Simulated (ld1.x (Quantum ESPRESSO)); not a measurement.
# A TM potential for Au, from input to tests

Aim: build the potential from the settings below, then test how well it stands in for the atom: other configurations, scattering, ghost states and the plane-wave cutoff that it needs.

Method: ld1.x (Quantum ESPRESSO) 7.5, PBEsol, scalar-relativistic.

## (1) The atom and the settings

Typed settings, in words:

```
element                 : gold (Au, Z = 79)
type                    : norm-conserving Troullier–Martins (Kleinman–Bylander form)
frozen core             : [Xe] 4f14
valence charge          : 11
reference configuration : 5d9 6s0 6p0 (charge +2)
partial waves           : 6s (bound, empty): rc 1.90 bohr; 6p (bound, empty): rc 2.90 bohr; 5d (bound): rc 2.00 bohr
local potential         : the d channel
core correction         : not asked for
```

The outer shells as boxes (Hund's rule for the drawing; the calculation is spin-unpolarised):

```
[Xe] core
4f [↑↓][↑↓][↑↓][↑↓][↑↓][↑↓][↑↓]
5d [↑↓][↑↓][↑↓][↑↓][↑ ]
6s [  ]
6p [  ][  ][  ]
```

An earlier all-electron run gives the scale for the radii.

All-electron outer shells of the reference configuration (PBEsol, scalar-relativistic, ld1.x):

```csv
shell,level (eV),outermost node (bohr),outermost maximum (bohr)
5p,-81.32,0.52,0.96
5d,-27.36,0.56,1.20
6s,-22.76,1.10,2.13
6p,-14.50,1.29,2.70
5f,-4.01,0.69,5.64
```

## (2) Generation

File Au.in:

```
 &input
   title='Au', zed=79., rel=1, dft='PBESOL', iswitch=3,
   config='[Xe] 4f14 5d9 6s0 6p0',
   nld=3, rlderiv=3.15, eminld=-4.0, emaxld=5.0, deld=0.02
 /
 &inputp
   pseudotype=2, tm=.true., lloc=2,
   nlcc=.false.,
   file_pseudopw='Au.UPF', file_wfcaegen='ae.wfc', file_wfcncgen='nc.wfc', file_beta='beta', file_chi='chi'
 /
3
6S  1  0   0.00   0.00  1.90  1.90  0.0
6P  2  1   0.00   0.00  2.90  2.90  0.0
5D  3  2   9.00   0.00  2.00  2.00  0.0
 &test
   configts(1)='5d9 6s0 6p0'
 /
```

Command:

```bash
$ ld1.x < Au.in > Au.out
```

The output, Au.out (without the banner and most projector matrices):

```text
     Program LD1 v.7.5
     --------------------------- All-electron run ----------------------------

     Au
     scalar relativistic calculation

     atomic number is 79.00
     dft =PBESOL   lsd =0 sic =0 latt =0  beta=0.20 tr2=1.0E-14
     Exchange-correlation= PBESOL
                           (   1   4  10   8   0   0   0)
     mesh =1279 r(mesh) = 100.03820 a.u. xmin = -7.00 dx = 0.01250
     1 Ry =  13.60569312 eV, c = 137.03599908

     n l     nl                  e(Ry)          e(Ha)          e(eV)
     1 0     1S 1( 2.00)     -5937.3582     -2968.6791    -80781.8742
     2 0     2S 1( 2.00)     -1048.9051      -524.4526    -14271.0812
     2 1     2P 1( 6.00)      -906.9766      -453.4883    -12340.0455
     3 0     3S 1( 2.00)      -248.7732      -124.3866     -3384.7320
     3 1     3P 1( 6.00)      -207.6173      -103.8086     -2824.7767
     4 0     4S 1( 2.00)       -55.2204       -27.6102      -751.3119
     4 1     4P 1( 6.00)       -41.7267       -20.8633      -567.7203
     3 2     3D 1(10.00)      -163.6730       -81.8365     -2226.8847
     5 0     5S 1( 2.00)        -9.5603        -4.7801      -130.0741
     5 1     5P 1( 6.00)        -5.9770        -2.9885       -81.3216
     4 2     4D 1(10.00)       -25.5387       -12.7693      -347.4711
     4 3     4F 1(14.00)        -7.5636        -3.7818      -102.9077
     5 2     5D 1( 9.00)        -2.0112        -1.0056       -27.3642
     6 0     6S 1( 0.00)        -1.6725        -0.8362       -22.7552
     6 1     6P 1( 0.00)        -1.0655        -0.5327       -14.4962

     final scf error:  1.1E-15 reached in  29 iterations

     Etot =  -38010.976112 Ry,  -19005.488056 Ha, -517165.676280 eV

     Ekin =   42537.990194 Ry,   21268.995097 Ha,  578758.840649 eV
     Encl =  -94483.811764 Ry,  -47241.905882 Ha,-1285517.747958 eV
     Eh   =   14647.616420 Ry,    7323.808210 Ha,  199290.974000 eV
     Exc  =    -712.770962 Ry,    -356.385481 Ha,   -9697.742971 eV

     normalization and overlap integrals

     s(1S/1S) =  1.000000  <r> =   0.0169  <r2> =    0.0004  r(max) =   0.0104
     s(2S/2S) =  1.000000  <r> =   0.0711  <r2> =    0.0060  r(max) =   0.0604
     s(2P/2P) =  1.000000  <r> =   0.0643  <r2> =    0.0050  r(max) =   0.0501
     s(3S/3S) =  1.000000  <r> =   0.1839  <r2> =    0.0387  r(max) =   0.1704
     s(3P/3P) =  1.000000  <r> =   0.1852  <r2> =    0.0398  r(max) =   0.1683
     s(4S/4S) =  1.000000  <r> =   0.4071  <r2> =    0.1870  r(max) =   0.3841
     s(4P/4P) =  1.000000  <r> =   0.4337  <r2> =    0.2138  r(max) =   0.4038
     s(3D/3D) =  1.000000  <r> =   0.1677  <r2> =    0.0329  r(max) =   0.1378
     s(5S/5S) =  1.000000  <r> =   0.9257  <r2> =    0.9613  r(max) =   0.8441
     s(5P/5P) =  1.000000  <r> =   1.0685  <r2> =    1.2908  r(max) =   0.9565
     s(4D/4D) =  1.000000  <r> =   0.4585  <r2> =    0.2429  r(max) =   0.4088
     s(4F/4F) =  1.000000  <r> =   0.4986  <r2> =    0.3014  r(max) =   0.3746
     s(5D/5D) =  1.000000  <r> =   1.4954  <r2> =    2.6164  r(max) =   1.1979
     s(6S/6S) =  1.000000  <r> =   2.4197  <r2> =    6.5742  r(max) =   2.1288
     s(6P/6P) =  1.000000  <r> =   3.0924  <r2> =   10.7665  r(max) =   2.6995

     ------------------------ End of All-electron run ------------------------

     --------------------- Generating NC pseudopotential ---------------------

      Generating local pot.: lloc=2, matching radius rcloc =   2.0000

      Wfc   6S  rcut= 1.879  Using Troullier-Martins method

      Wfc   6P  rcut= 2.874  Using Troullier-Martins method

     ------------------- End of pseudopotential generation -------------------

     [... the all-electron block is printed once more ...]


     Computing logarithmic derivative in   3.15605
     Computing logarithmic derivative in   3.15605
     Computing the partial wave expansion
     R is outside the sphere for l=    0 j= 0.00
     R is outside the sphere for l=    1 j= 0.00
       no projector for channel:   2

     ---------------------- Testing the pseudopotential ----------------------

     Au
     scalar relativistic calculation

     atomic number is 79.00   valence charge is 11.00
     dft =PBESOL   lsd =0 sic =0 latt =0  beta=0.20 tr2=1.0E-14
     mesh =1279 r(mesh) = 100.03820 xmin = -7.00 dx = 0.01250

     n l     nl             e AE (Ry)        e PS (Ry)    De AE-PS (Ry)
     3 2     5D   1( 9.00)       -2.01124       -2.01124        0.00000
     1 0     6S   1( 0.00)       -1.67248       -1.67248        0.00000
     2 1     6P   1( 0.00)       -1.06545       -1.06545        0.00000

     eps = 9.5E-15  iter = 16

     Etot =  -38010.976112 Ry,  -19005.488056 Ha, -517165.676280 eV
     Etotps =   -64.194909 Ry,     -32.097454 Ha,    -873.416228 eV

     Ekin =      48.263304 Ry,      24.131652 Ha,     656.655707 eV
     Encl =    -152.310797 Ry,     -76.155398 Ha,   -2072.293958 eV
     Ehrt =      48.811809 Ry,      24.405905 Ha,     664.118500 eV
     Ecxc =      -8.959226 Ry,      -4.479613 Ha,    -121.896478 eV

     ---------------------- End of pseudopotential test ----------------------
```

Run time: 2.6 s. Hardware: 1 thread of Intel Xeon 6975P-C, shared host. (Generation and the later configuration tests together.)

Partial waves on a coarse radial grid (AE all-electron, PS pseudo):

| r (bohr) | 5d AE | 5d PS |
| --- | --- | --- |
| 0.145 | 0.2135 | 0.0079 |
| 0.290 | -0.3735 | 0.0587 |
| 0.435 | -0.3346 | 0.1757 |
| 0.580 | 0.0596 | 0.3512 |
| 0.725 | 0.4452 | 0.5500 |
| 0.870 | 0.7090 | 0.7268 |
| 1.015 | 0.8505 | 0.8472 |
| 1.160 | 0.9007 | 0.8999 |
| 1.305 | 0.8913 | 0.8944 |
| 1.450 | 0.8467 | 0.8498 |
| 1.595 | 0.7835 | 0.7849 |
| 1.740 | 0.7119 | 0.7122 |
| 1.885 | 0.6385 | 0.6385 |
| 2.030 | 0.5671 | 0.5671 |
| 2.175 | 0.4998 | 0.4998 |
| 2.320 | 0.4378 | 0.4378 |
| 2.465 | 0.3815 | 0.3815 |
| 2.610 | 0.3310 | 0.3310 |
| 2.755 | 0.2861 | 0.2861 |
| 2.900 | 0.2466 | 0.2466 |
| 3.045 | 0.2121 | 0.2121 |
| 3.190 | 0.1819 | 0.1819 |
| 3.335 | 0.1558 | 0.1558 |
| 3.480 | 0.1331 | 0.1331 |
| 3.625 | 0.1136 | 0.1136 |
| 3.770 | 0.0968 | 0.0968 |

## (3) Transferability test

File Au.test.in:

```
 &input
   title='Au', zed=79., rel=1, dft='PBESOL', iswitch=2,
   config='[Xe] 4f14 5d9 6s0 6p0'
 /
 &test
   file_pseudo='Au.UPF', nconf=8,
   configts(1)='5d9 6s0 6p0',
   configts(2)='5d10 6s1 6p0',
   configts(3)='5d10 6s0 6p0',
   configts(4)='5d8 6s0 6p0',
   configts(5)='5d7 6s0 6p0',
   configts(6)='5d10 6s0.5 6p0',
   configts(7)='5d10 6s0 6p1',
   configts(8)='5d9 6s2 6p0'
 /
```

Command:

```bash
$ ld1.x < Au.test.in > Au.test.out
```

Au.test.out, the pseudopotential blocks, each with the warnings that came before it:

```text
     ---------------------- Testing the pseudopotential ----------------------

     Au
     scalar relativistic calculation

     atomic number is 79.00   valence charge is 11.00
     dft =PBESOL   lsd =0 sic =0 latt =0  beta=0.20 tr2=1.0E-14
     mesh =1279 r(mesh) = 100.03820 xmin = -7.00 dx = 0.01250

     n l     nl             e AE (Ry)        e PS (Ry)    De AE-PS (Ry)
     3 2     5D   1( 9.00)       -2.01124       -2.01124        0.00000
     1 0     6S   1( 0.00)       -1.67248       -1.67248        0.00000
     2 1     6P   1( 0.00)       -1.06545       -1.06545        0.00000

     eps = 9.3E-15  iter = 16

     Etot =  -38010.976112 Ry,  -19005.488056 Ha, -517165.676280 eV
     Etotps =   -64.194909 Ry,     -32.097454 Ha,    -873.416229 eV

     Ekin =      48.263304 Ry,      24.131652 Ha,     656.655707 eV
     Encl =    -152.310797 Ry,     -76.155398 Ha,   -2072.293958 eV
     Ehrt =      48.811809 Ry,      24.405905 Ha,     664.118500 eV
     Ecxc =      -8.959226 Ry,      -4.479613 Ha,    -121.896478 eV

     ---------------------- End of pseudopotential test ----------------------

     Warning: convergence not achieved
     ---------------------- Testing the pseudopotential ----------------------

     Au
     [...]
     n l     nl             e AE (Ry)        e PS (Ry)    De AE-PS (Ry)
     3 2     5D   1(10.00)       -0.50724       -0.50737        0.00013
     1 0     6S   1( 1.00)       -0.42628       -0.42868        0.00240
     2 1     6P   1( 0.00)       -0.05160       -0.04805       -0.00355

     eps = 3.0E-11  iter =201

     Etot =  -38013.230814 Ry,  -19006.615407 Ha, -517196.353068 eV
     Etotps =   -66.451913 Ry,     -33.225957 Ha,    -904.124343 eV
     dEtot_ae =      -2.254702 Ry
     dEtot_ps =      -2.257005 Ry,   Delta E=       0.002302 Ry

     [...]
     ---------------------- End of pseudopotential test ----------------------

     ---------------------- Testing the pseudopotential ----------------------

     Au
     [...]
     n l     nl             e AE (Ry)        e PS (Ry)    De AE-PS (Ry)
     3 2     5D   1(10.00)       -1.12868       -1.12744       -0.00124
     1 0     6S   1( 0.00)       -0.97196       -0.97469        0.00273
     2 1     6P   1( 0.00)       -0.48608       -0.48629        0.00021

     eps = 4.8E-15  iter = 10

     Etot =  -38012.537066 Ry,  -19006.268533 Ha, -517186.914143 eV
     Etotps =   -65.755207 Ry,     -32.877604 Ha,    -894.645169 eV
     dEtot_ae =      -1.560954 Ry
     dEtot_ps =      -1.560298 Ry,   Delta E=      -0.000656 Ry

     [...]
     ---------------------- End of pseudopotential test ----------------------

     Warning: n=2, l=1 expected 0 nodes, found 1
     ---------------------- Testing the pseudopotential ----------------------

     Au
     [...]
     n l     nl             e AE (Ry)        e PS (Ry)    De AE-PS (Ry)
     3 2     5D   1( 8.00)       -2.98828       -2.99303        0.00475
     1 0     6S   1( 0.00)       -2.44354       -2.44012       -0.00342
     2 1     6P   1( 0.00)       -1.72646       -1.96109        0.23463  !

     eps = 1.5E-15  iter = 17

     Etot =  -38008.483989 Ry,  -19004.241994 Ha, -517131.769222 eV
     Etotps =   -61.700152 Ry,     -30.850076 Ha,    -839.473335 eV
     dEtot_ae =       2.492123 Ry
     dEtot_ps =       2.494757 Ry,   Delta E=      -0.002634 Ry

     [...]
     ---------------------- End of pseudopotential test ----------------------

     ---------------------- Testing the pseudopotential ----------------------

     Au
     [...]
     n l     nl             e AE (Ry)        e PS (Ry)    De AE-PS (Ry)
     3 2     5D   1( 7.00)       -4.04343       -4.05646        0.01303  !
     1 0     6S   1( 0.00)       -3.27381       -3.26657       -0.00725  !
     2 1     6P   1( 0.00)       -2.45371       -3.07803        0.62431  !

     eps = 4.9E-15  iter =  9

     Etot =  -38004.975084 Ry,  -19002.487542 Ha, -517084.028136 eV
     Etotps =   -58.181657 Ry,     -29.090829 Ha,    -791.601771 eV
     dEtot_ae =       6.001028 Ry
     dEtot_ps =       6.013252 Ry,   Delta E=      -0.012224 Ry

     [...]
     ---------------------- End of pseudopotential test ----------------------

     Warning: convergence not achieved
     ---------------------- Testing the pseudopotential ----------------------

     Au
     [...]
     n l     nl             e AE (Ry)        e PS (Ry)    De AE-PS (Ry)
     3 2     5D   1(10.00)       -0.80784       -0.80748       -0.00036
     1 0     6S   1( 0.50)       -0.69146       -0.69422        0.00276
     2 1     6P   1( 0.00)       -0.25666       -0.25484       -0.00182

     eps = 9.6E-10  iter =201

     Etot =  -38012.952200 Ry,  -19006.476100 Ha, -517192.562334 eV
     Etotps =   -66.171890 Ry,     -33.085945 Ha,    -900.314425 eV
     dEtot_ae =      -1.976089 Ry
     dEtot_ps =      -1.976981 Ry,   Delta E=       0.000892 Ry

     [...]
     ---------------------- End of pseudopotential test ----------------------

     ---------------------- Testing the pseudopotential ----------------------

     Au
     [...]
     n l     nl             e AE (Ry)        e PS (Ry)    De AE-PS (Ry)
     3 2     5D   1(10.00)       -0.66373       -0.65710       -0.00663  !
     1 0     6S   1( 0.00)       -0.54287       -0.54310        0.00023
     2 1     6P   1( 1.00)       -0.13269       -0.12980       -0.00289

     eps = 9.3E-16  iter = 13

     Etot =  -38012.838304 Ry,  -19006.419152 Ha, -517191.012703 eV
     Etotps =   -66.054752 Ry,     -33.027376 Ha,    -898.720686 eV
     dEtot_ae =      -1.862193 Ry
     dEtot_ps =      -1.859843 Ry,   Delta E=      -0.002349 Ry

     [...]
     ---------------------- End of pseudopotential test ----------------------

     Warning: convergence not achieved
     ---------------------- Testing the pseudopotential ----------------------

     Au
     [...]
     n l     nl             e AE (Ry)        e PS (Ry)    De AE-PS (Ry)
     3 2     5D   1( 9.00)       -0.65941       -0.66253        0.00312
     1 0     6S   1( 2.00)       -0.49323       -0.49427        0.00104
     2 1     6P   1( 0.00)       -0.07741       -0.07601       -0.00140

     eps = 2.1E-10  iter =201

     Etot =  -38013.107863 Ry,  -19006.553931 Ha, -517194.680231 eV
     Etotps =   -66.329512 Ry,     -33.164756 Ha,    -902.458984 eV
     dEtot_ae =      -2.131751 Ry
     dEtot_ps =      -2.134603 Ry,   Delta E=       0.002852 Ry

     [...]
     ---------------------- End of pseudopotential test ----------------------
```

The tests as a table, with energies relative to 5d9 6s0 6p0. A star marks tests that logged a warning.

```csv
valence configuration,charge,ΔE all-electron (eV),error AE − PS (meV)
5d10 6s1 6p0 *,0,-30.677,+31
5d10 6s0 6p0,+1,-21.238,-8.9
5d8 6s0 6p0 *,+3,33.907,-36
5d7 6s0 6p0,+4,81.648,-166
5d10 6s0.5 6p0 *,+0.5,-26.886,+12
5d10 6s0 6p1,0,-25.336,-32
5d9 6s2 6p0 *,0,-29.004,+39
```

## (4) Does it scatter like the atom?

Taken from the files of the generation run. The phase is arctan(r·u′/u) with u = r·R, unwrapped, with energies in Ry. A pole is an energy at which the radial function vanishes at the test radius. The pseudo phase is shifted by a multiple of π to meet the all-electron one at the reference energy. Levels narrower than the energy grid can be missing from the poles. The last column is the largest difference on the grid between −1 and +1 Ry.

```tsv
channel	radius (bohr)	reference (Ry)	poles AE	poles PS	window around the reference with phases within 0.05 rad (Ry)	largest difference near zero (rad)
s	3.16	-1.67	-1.04, 4.67	-1.04, 3.83	below 0.8	0.047
p	3.16	-1.07	0.18	-1.94, 0.20	-1.8 to 2.5	0.004
d	3.16	-2.01	-1.93, 2.27	-1.93, 2.26	below 4.8	0.001
```

Phases (rad) along the scan:

| E (Ry) | s AE | s PS | p AE | p PS |
| --- | --- | --- | --- | --- |
| -4.00 | 1.354 | 1.354 | 1.371 | 4.511 |
| -3.52 | 1.322 | 1.322 | 1.348 | 4.487 |
| -3.04 | 1.266 | 1.266 | 1.315 | 4.452 |
| -2.56 | 1.142 | 1.142 | 1.261 | 4.395 |
| -2.08 | 0.578 | 0.578 | 1.158 | 4.253 |
| -1.60 | -1.221 | -1.221 | 0.867 | 0.885 |
| -1.12 | -1.546 | -1.546 | -0.426 | -0.425 |
| -0.64 | -1.658 | -1.660 | -1.292 | -1.290 |
| -0.16 | -1.741 | -1.745 | -1.499 | -1.495 |
| 0.32 | -1.839 | -1.851 | -1.594 | -1.590 |
| 0.80 | -2.016 | -2.062 | -1.662 | -1.658 |
| 1.28 | -2.545 | -2.827 | -1.730 | -1.726 |
| 1.76 | -3.837 | -4.103 | -1.824 | -1.822 |
| 2.24 | -4.349 | -4.453 | -2.008 | -2.023 |
| 2.72 | -4.515 | -4.580 | -2.630 | -2.807 |
| 3.20 | -4.596 | -4.649 | -3.966 | -4.126 |
| 3.68 | -4.646 | -4.699 | -4.388 | -4.455 |
| 4.16 | -4.682 | -4.742 | -4.529 | -4.572 |
| 4.64 | -4.710 | -4.789 | -4.600 | -4.634 |

## (5) Plane-wave convergence, by spherical Bessel functions

A separate test, outside the generator: the pseudo-atom's Hamiltonian at the reference potential is diagonalised in spherical Bessel functions j_l(qr) that vanish at 20 bohr, with q² up to the cutoff.

All-electron valence levels (Ry): 6s -1.6725, 6p -1.0655, 5d -2.0112. The lowest levels of each channel (Ry) by cutoff; the last column sums, over occupied levels, occupation times the distance from the level at 400 Ry. A positive value at high cutoff is not a bound level.

| cutoff (Ry) | s #1 | s #2 | p #1 | p #2 | d #1 | f #1 | Σ f·Δε (mRy) |
| --- | --- | --- | --- | --- | --- | --- | --- |
| 8 | -1.8563 | -1.5128 | -1.0630 | -0.4246 | -1.1608 | -0.2917 | 7653.9 |
| 12 | -3.7780 | -1.6420 | -1.0654 | -0.4266 | -1.4705 | -0.2934 | 4866.8 |
| 15 | -4.5605 | -1.6546 | -1.0661 | -0.7639 | -1.6151 | -0.2942 | 3565.1 |
| 21 | -5.5895 | -1.6690 | -1.5091 | -1.0654 | -1.8767 | -0.2949 | 1210.5 |
| 30 | -5.8019 | -1.6703 | -1.8982 | -1.0654 | -1.9844 | -0.2955 | 241.7 |
| 35 | -5.8119 | -1.6708 | -1.9392 | -1.0655 | -2.0040 | -0.2956 | 65.1 |
| 45 | -5.8130 | -1.6720 | -1.9522 | -1.0655 | -2.0109 | -0.2956 | 3.3 |
| 55 | -5.8144 | -1.6722 | -1.9525 | -1.0655 | -2.0111 | -0.2956 | 1.1 |
| 60 | -5.8145 | -1.6722 | -1.9526 | -1.0655 | -2.0112 | -0.2956 | 0.9 |
| 80 | -5.8145 | -1.6724 | -1.9532 | -1.0655 | -2.0112 | -0.2956 | 0.2 |
| 400 | -5.8147 | -1.6725 | -1.9533 | -1.0655 | -2.0112 | -0.2956 | 0.0 |

The sum stays within 10 mRy from 45 Ry and within 1 mRy from 60 Ry. The sum leaves out empty levels, which can need more. Ghost test: ghost states, bound below the all-electron valence or empty levels of the same l: s at -79.1 eV, p at -26.6 eV.

## (6) What came out

```
                                                quantity                           value
               cutoffs for 10 and 1 mRy, occupied levels                 45 Ry and 60 Ry
                                            bound ghosts  s at -79.11 eV, p at -26.58 eV
                            largest test error (AE − PS)       -166 meV, for 5d7 6s0 6p0
largest phase difference near zero energy, channels read                       0.047 rad
```

In words: A bound ghost (s, p) makes it unfit for use: electrons can fall into a state that the atom doesn't have. The worst unpolarised test, 5d7 6s0 6p0, is off by 166 meV on 81.6 eV; by total energies transferability rates as fair for so large an energy. That test lies far up in energy; among those under 40 eV, nearer to bonding, the largest error is 39 meV. The potential is of middling hardness: the looser tolerance needs 45 Ry. The pseudo curves have a pole with no partner nearby in the atom's: p at -1.94 Ry. These are tests on the free atom; a crystal test is still owed.
